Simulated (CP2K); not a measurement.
**AM1 run of C2H6BFN (SMILES NB[CH]CF)**

Aim: the vertical ionisation energy of C2H6BFN at AM1, from 2 runs. 

Program for the calculation: CP2K 2026.2.

1 further run of the same task is left out (set aside as unsound or not needed).

## Step 1: The structure to begin with

C2H6BFN: 11 atoms, total charge 0, spin state doublet. SMILES: `NB[CH]CF`. Geometry: relaxed at GFN2-xTB. This is one conformer, not always the lowest.

Bond lengths: N1–B2 1.399 Å, B2–C3 1.519 Å, C3–C4 1.476 Å, C4–F5 1.373 Å, N1–H6 1.005 Å, N1–H7 1.006 Å, B2–H8 1.170 Å, C3–H9 1.084 Å, C4–H10 1.103 Å, C4–H11 1.103 Å. Some angles: N1–B2–C3 118.1°, B2–C3–C4 126.8°, C3–C4–F5 113.7°, N1–B2–H8 118.9°, C3–B2–H8 122.9°, B2–N1–H6 123.7°, B2–N1–H7 123.2°, B2–C3–H9 121.8°, C4–C3–H9 111.5°, C3–C4–H10 111.6°.

## Step 2: A single-point energy at AM1

run.inp

```
&GLOBAL
   PROJECT run
   RUN_TYPE ENERGY
   PRINT_LEVEL MEDIUM
&END GLOBAL

&FORCE_EVAL
   METHOD QUICKSTEP
   &DFT
      MULTIPLICITY 2
      UNRESTRICTED_KOHN_SHAM T
      &QS
         METHOD AM1
         EPS_DEFAULT 1.0E-10
         &SE
            &COULOMB
               CUTOFF [angstrom] 50
               RC_RANGE [angstrom] 0
            &END COULOMB
            &EXCHANGE
               CUTOFF [angstrom] 50
               RC_RANGE [angstrom] 0
            &END EXCHANGE
         &END SE
      &END QS
      &POISSON
         PERIODIC NONE
         POISSON_SOLVER ANALYTIC
      &END POISSON
      &SCF
         SCF_GUESS ATOMIC
         EPS_SCF 1.0E-06
         MAX_SCF 30
         &OT
            MINIMIZER DIIS
            PRECONDITIONER FULL_SINGLE_INVERSE
         &END OT
         &OUTER_SCF
            EPS_SCF 1.0E-06
            MAX_SCF 5
         &END OUTER_SCF
      &END SCF
      &PRINT
         &MOMENTS
            PERIODIC F
            REFERENCE COM
            MAX_MOMENT 1
         &END MOMENTS
         &MO_CUBES
            NLUMO 3
            NHOMO -1
            WRITE_CUBE F
         &END MO_CUBES
         &HIRSHFELD OFF
         &END HIRSHFELD
      &END PRINT
   &END DFT
   &SUBSYS
      &CELL
         ABC 21.1 19.2 18.5
         PERIODIC NONE
      &END CELL
      &COORD
         N      8.720600     9.404715    10.179535
         B      9.958140     9.088985     9.607385
         C     10.981120    10.201395     9.453645
         C     12.332330    10.084375     8.871405
         F     12.629170     8.824825     8.411705
         H      7.986300     8.734395    10.323295
         H      8.476430    10.330175    10.489515
         H     10.161430     7.987225     9.270905
         H     10.778300    11.212775     9.786245
         H     12.463250    10.761415     8.010485
         H     13.113700    10.330355     9.610395
      &END COORD
   &END SUBSYS
&END FORCE_EVAL
```

Launch:

```console
$ OMP_NUM_THREADS=1 cp2k.psmp run.inp > run.out
```

The log of the run:

```text
CP2K| version string:                                       CP2K version 2026.2
[...]
 GLOBAL| Method name                                                        CP2K
[...]
 GLOBAL| Run type                                                         ENERGY
[...]
                             - Atoms:                                         11
[...]
                             - Spherical basis functions:                     26
[...]
 Number of electrons:                                                         15
[...]
     1 OT DIIS     0.80E-01    0.0     0.16587676       -33.6976586995 -3.37E+01
[...]
    26 OT DIIS     0.80E-01    0.0     0.00000081       -40.4568732984 -2.41E-10
  *** SCF run converged in    26 steps ***
  Core-core repulsion energy [eV]:                           2037.77789130955193
  Core Hamiltonian energy [eV]:                             -1770.76182458225458
  Two-electron integral energy [eV]:                        -2735.80715137114885
  Electronic energy [eV]:                                   -3138.66540026782923
  Total energy [eV]:                                        -1100.88750895827707
  Atomic reference energy [eV]:                              1098.40666138716369
  Heat of formation [kcal/mol]:                               -57.20970861002149
[...]
 SE_DIPOLE| Moment [Debye]          1.54575163      -1.83274519      -1.11290480
 SE_DIPOLE| Derivative [a.u.]       0.00000000       0.00000000       0.00000000
 *** WARNING in qs_scf_post_se.F:140 :: Printing of MO cube files not ***
 *** implemented for Semi-Empirical method.                           ***
 ENERGY| Total FORCE_EVAL ( QS ) energy [hartree]            -40.456873298379854
[...]
```

It took 1.2 s on 1 thread of Arm Neoverse V1, shared host.

## Step 3: The singlet cation

calc.inp

```
&GLOBAL
    PROJECT_NAME calc
    RUN_TYPE ENERGY
    PRINT_LEVEL MEDIUM
&END GLOBAL
&FORCE_EVAL
    METHOD QS
    &DFT
        CHARGE 1
        MULTIPLICITY 1
        ! Quickstep
        &QS
            METHOD AM1
            EPS_DEFAULT 1.0E-10
            &SE
                &COULOMB
                    CUTOFF [angstrom] 50
                    RC_RANGE [angstrom] 0
                &END COULOMB
                &EXCHANGE
                    CUTOFF [angstrom] 50
                    RC_RANGE [angstrom] 0
                &END EXCHANGE
            &END SE
        &END QS
        ! cluster boundary conditions
        &POISSON
            PERIODIC NONE
            POISSON_SOLVER ANALYTIC
        &END POISSON
        &SCF
            SCF_GUESS ATOMIC
            EPS_SCF 1.0E-06
            MAX_SCF 100
            ADDED_MOS 4
            &DIAGONALIZATION
                ALGORITHM STANDARD
            &END DIAGONALIZATION
            &MIXING
                METHOD DIRECT_P_MIXING
                ALPHA 0.4
            &END MIXING
        &END SCF
        ! extra output
        &PRINT
            &MOMENTS
                PERIODIC F
                REFERENCE COM
                MAX_MOMENT 1
            &END MOMENTS
            &MO ON
                ENERGIES T
                OCCUPATION_NUMBERS T
                NDIGITS 6
                &EACH
                    QS_SCF 0
                &END EACH
                ADD_LAST NUMERIC
            &END MO
            &HIRSHFELD OFF
            &END HIRSHFELD
        &END PRINT
    &END DFT
    &SUBSYS
        ! box in angstrom
        &CELL
            ABC [angstrom] 21.1 19.2 18.5
            PERIODIC NONE
        &END CELL
        &COORD
            N      8.720600     9.404715    10.179535
            B      9.958140     9.088985     9.607385
            C     10.981120    10.201395     9.453645
            C     12.332330    10.084375     8.871405
            F     12.629170     8.824825     8.411705
            H      7.986300     8.734395    10.323295
            H      8.476430    10.330175    10.489515
            H     10.161430     7.987225     9.270905
            H     10.778300    11.212775     9.786245
            H     12.463250    10.761415     8.010485
            H     13.113700    10.330355     9.610395
        &END COORD
    &END SUBSYS
&END FORCE_EVAL
```

Launch:

```console
$ OMP_NUM_THREADS=1 cp2k.psmp -i calc.inp > calc.out 2>&1
```

The log of the run:

```text
CP2K| version string:                                       CP2K version 2026.2
[...]
 GLOBAL| Method name                                                        CP2K
[...]
 GLOBAL| Run type                                                         ENERGY
[...]
                             - Atoms:                                         11
[...]
                             - Spherical basis functions:                     26
[...]
 Number of electrons:                                                         28
[...]
     1 P_Mix/Diag. 0.40E+00    0.0     0.74295751       -32.2251111880 -3.22E+01
[...]
    17 DIIS/Diag.  0.43E-06    0.0     0.00000078       -40.1331291449 -2.18E-11
  *** SCF run converged in    17 steps ***
  Core-core repulsion energy [eV]:                           2037.77789130955193
  Core Hamiltonian energy [eV]:                             -1738.94438771718706
  Two-electron integral energy [eV]:                        -2781.82297223851219
  Electronic energy [eV]:                                   -3129.85587383644315
  Total energy [eV]:                                        -1092.07798252689122
  Atomic reference energy [eV]:                              1098.40666138716369
  Heat of formation [kcal/mol]:                               145.94281313306547
[...]
 SE_DIPOLE| Moment [Debye]          2.14479847      -4.33305111      -2.01399526
 SE_DIPOLE| Derivative [a.u.]       0.00000000       0.00000000       0.00000000
 ENERGY| Total FORCE_EVAL ( QS ) energy [hartree]            -40.133129144909937
[...]
```

It took 0.28 s on 1 thread of Arm Neoverse V1, shared host.

## Step 4: What came out

Level: AM1.

| quantity | value |
| --- | --- |
| doublet C2H6BFN: total energy | -40.45687 Eh |
| doublet C2H6BFN: dipole moment | 2.64 D |
| doublet C2H6BFN: heat of formation | -57.2 kcal/mol |
| singlet cation: total energy | -40.13313 Eh |
| singlet cation: HOMO energy | -16.49 eV |
| singlet cation: LUMO energy | -8.14 eV |
| singlet cation: HOMO–LUMO gap | 8.34 eV |
| singlet cation: heat of formation | 145.9 kcal/mol |
| vertical ionisation energy (to the singlet cation) | 8.810 eV |

**Reading.** Removing an electron at fixed nuclei costs 8.81 eV (203 kcal/mol). Only the singlet of the ionised species was computed; a triplet could lie lower.
